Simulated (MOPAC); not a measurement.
# PM7 run of GeH2Br2 (SMILES [Br][GeH2][Br])

What is the vertical ionisation energy of GeH2Br2 at PM7? 

The results are computed with MOPAC 23.2.5.

5 further runs of the same task are left out: 5 set aside as unsound or not needed.

## Step 1: The structure to begin with

GeH2Br2: 5 atoms, total charge 0, spin state singlet. As SMILES, `[Br][GeH2][Br]`. Geometry: optimised at PM7.

Bond lengths: Br1–Ge2 2.352 Å, Ge2–Br3 2.352 Å, Ge2–H4 1.486 Å, Ge2–H5 1.486 Å. Angles: Br1–Ge2–Br3 103.9°, Br1–Ge2–H4 107.3°, Br1–Ge2–H5 107.3°, Br3–Ge2–H4 107.3°, Br3–Ge2–H5 107.3°, H4–Ge2–H5 122.3°.

## Step 2: Vibrational wavenumbers at PM7

Input file calc.mop:

```
PM7 FORCE THERMO(200,600,200) AUX(PRECISION=9) THREADS=1
Br2GeH2

Br -0.792206 1 0.408817 1 1.970717 1
Ge -0.142477 1 0.009715 1 -0.254525 1
Br 2.097703 1 -0.684978 1 -0.074880 1
H -0.143815 1 1.319167 1 -0.956985 1
H -0.927818 1 -1.153824 1 -0.741833 1
```

Run with:

```sh
$ mopac calc.mop
```

calc.out:

```text
MOPAC v23.2.5
PM7 CALCULATION RESULTS
[...]
           Empirical Formula: H2 Br2 Ge  =     5 atoms
      MOLECULAR POINT GROUP   :   C2v
[...]
 DIPOLE           X         Y         Z       TOTAL
 POINT-CHG.     2.302    -2.944     0.000     3.737
 HYBRID        -0.013     0.017    -0.000     0.021
 SUM            2.289    -2.927     0.000     3.716
          GRADIENT NORM =   0.02907
[...]
          ZERO POINT ENERGY      10.493 KCAL/MOL
[...]
 FREQUENCY            88.04         Br1 -- Ge2         +26.7% (128.3%)      0.0%
[...]
 FREQUENCY           280.30         Br1 -- Ge2         +35.4% ( 82.8%)     76.2%
[...]
 FREQUENCY           686.39         Ge2 -- H 4         +49.9% ( 65.2%)      0.0%
[...]
 FREQUENCY           752.74         Ge2 -- H 4         +49.9% ( 58.4%)      0.6%
[...]
 FREQUENCY          2009.21         Ge2 -- H 4         +50.0% ( 74.3%)     99.9%
[...]
 FREQUENCY          2208.88         Ge2 -- H 5         +50.0% ( 67.3%)     99.9%
[...]
   TEMP. (K)   PARTITION FUNCTION   H.O.F.    ENTHALPY  HEAT CAPACITY ENTROPY
                                   KCAL/MOL   CAL/MOLE    CAL/K/MOL  CAL/K/MOL
 298.00  VIB.     0.6705D+01                  1437.7845     9.4069     8.6062
         ROT.     0.2460D+06                   888.2803     2.9808    27.6479
         INT.     0.1649D+07                  2326.0648    12.3878    36.2542
         TRA.     0.3470D+28                  1480.4672     4.9680    42.2552
         TOT.                      -17.176    3806.5320    17.3558    78.5094
 200.00  VIB.     0.3027D+01                   632.4504     6.8301     5.3634
         ROT.     0.1352D+06                   596.1613     2.9808    26.4593
[...]
           FORCE CONSTANT IN CARTESIAN COORDINATES (Millidynes/A)
    ATOM   CHEMICAL       X               Y               Z
   NUMBER   SYMBOL  FORCE CONSTANT  FORCE CONSTANT  FORCE CONSTANT
      1      Br        2.085188        0.119457        0.111714
      2      Ge        2.235634        2.337762        3.508633
      3      Br        0.240800        1.963845        0.111714
      4       H        0.446486        0.577642        2.056535
      5       H        0.446492        0.577648        2.056523
[...]
 * JOB ENDED NORMALLY *
[...]
```

It took 0.08 s on 1 thread of Arm Neoverse V1, shared host.

## Step 3: The doublet cation: a single-point energy at PM7

Input file run.mop:

```
PM7 CHARGE=1 1SCF UHF DISP DOUBLET AUX(PRECISION=6) T=10M THREADS=1
Br2GeH2 charge 1

Br -0.792206 1 0.408817 1 1.970717 1
Ge -0.142477 1 0.009715 1 -0.254525 1
Br 2.097703 1 -0.684978 1 -0.074880 1
H -0.143815 1 1.319167 1 -0.956985 1
H -0.927818 1 -1.153824 1 -0.741833 1
```

Run with:

```sh
$ mopac run.mop
```

run.out:

```text
MOPAC v23.2.5
PM7 CALCULATION RESULTS
[...]
           Empirical Formula: H2 Br2 Ge  =     5 atoms
      MOLECULAR POINT GROUP   :   C2v
[...]
     SCF FIELD WAS ACHIEVED
[...]
                              SUM =        210.43212 KCAL/MOL = FINAL HEAT OF FORMATION
          TOTAL ENERGY            =       -550.92030 EV
          ELECTRONIC ENERGY       =      -1152.60188 EV
          CORE-CORE REPULSION     =        601.68158 EV
          COSMO AREA              =        127.46 SQUARE ANGSTROMS
          COSMO VOLUME            =        119.54 CUBIC ANGSTROMS
          IONIZATION POTENTIAL    =         14.444891 EV
          ALPHA SOMO LUMO (EV)    =        -14.461 -6.960
          BETA  SOMO LUMO (EV)    =        -14.445 -9.316
          NO. OF ALPHA ELECTRONS  =         10
          NO. OF BETA  ELECTRONS  =          9
          MOLECULAR WEIGHT        =        234.4138         POINT GROUP:  C2v
[...]
                             CARTESIAN COORDINATES
   1   Br       -0.792206000     0.408817000     1.970717000
   2   Ge       -0.142477000     0.009715000    -0.254525000
   3   Br        2.097703000    -0.684978000    -0.074880000
   4    H       -0.143815000     1.319167000    -0.956985000
   5    H       -0.927818000    -1.153824000    -0.741833000
           Empirical Formula: H2 Br2 Ge  =     5 atoms
      MOLECULAR POINT GROUP   :   C2v
[...]
              NET ATOMIC CHARGES AND DIPOLE CONTRIBUTIONS
  ATOM NO.   TYPE          CHARGE      No. of ELECS.   s-Pop       p-Pop       d-Pop
    1         Br           0.453638        6.5464     1.90936     4.63394     0.00306
    2         Ge           0.369990        3.6300     1.17517     2.45484
    3         Br          -0.089415        7.0894     1.93194     5.15499     0.00248
    4          H           0.130740        0.8693     0.86926
    5          H           0.135046        0.8650     0.86495
 DIPOLE           X         Y         Z       TOTAL
 POINT-CHG.    -5.476     1.716     0.101     5.739
 HYBRID        -0.095     0.035     0.148     0.179
 SUM           -5.571     1.751     0.250     5.845
[...]
                    (S**2)  =    0.752740
[...]
 * JOB ENDED NORMALLY *
[...]
```

Run time: 0.08 s. Hardware: 1 thread of Arm Neoverse V1, shared host.

## Step 4: Summary of results

At PM7:

| quantity | value |
| --- | --- |
| run 2, PM7: heat of formation | -17.2 kcal/mol |
| run 2, PM7: lowest harmonic wavenumber | 88 cm⁻¹ |
| run 2, PM7: highest harmonic wavenumber | 2209 cm⁻¹ |
| run 2, PM7: zero-point energy | 43.9 kJ/mol |
| doublet cation: total energy | -20.24595 Eh |
| doublet cation: HOMO energy (over α and β) | -14.45 eV |
| doublet cation: LUMO energy (over α and β) | -9.32 eV |
| doublet cation: dispersion energy | -0.80 kJ/mol |
| doublet cation: heat of formation | 210.4 kcal/mol |
| doublet cation: ⟨S²⟩ | 0.753 |
| vertical ionisation energy (to the doublet cation) | 9.870 eV |

In words: Removing an electron at fixed nuclei costs 9.87 eV (228 kcal/mol). All 9 modes (run 2, PM7) are real, so the shape is a minimum at this level.
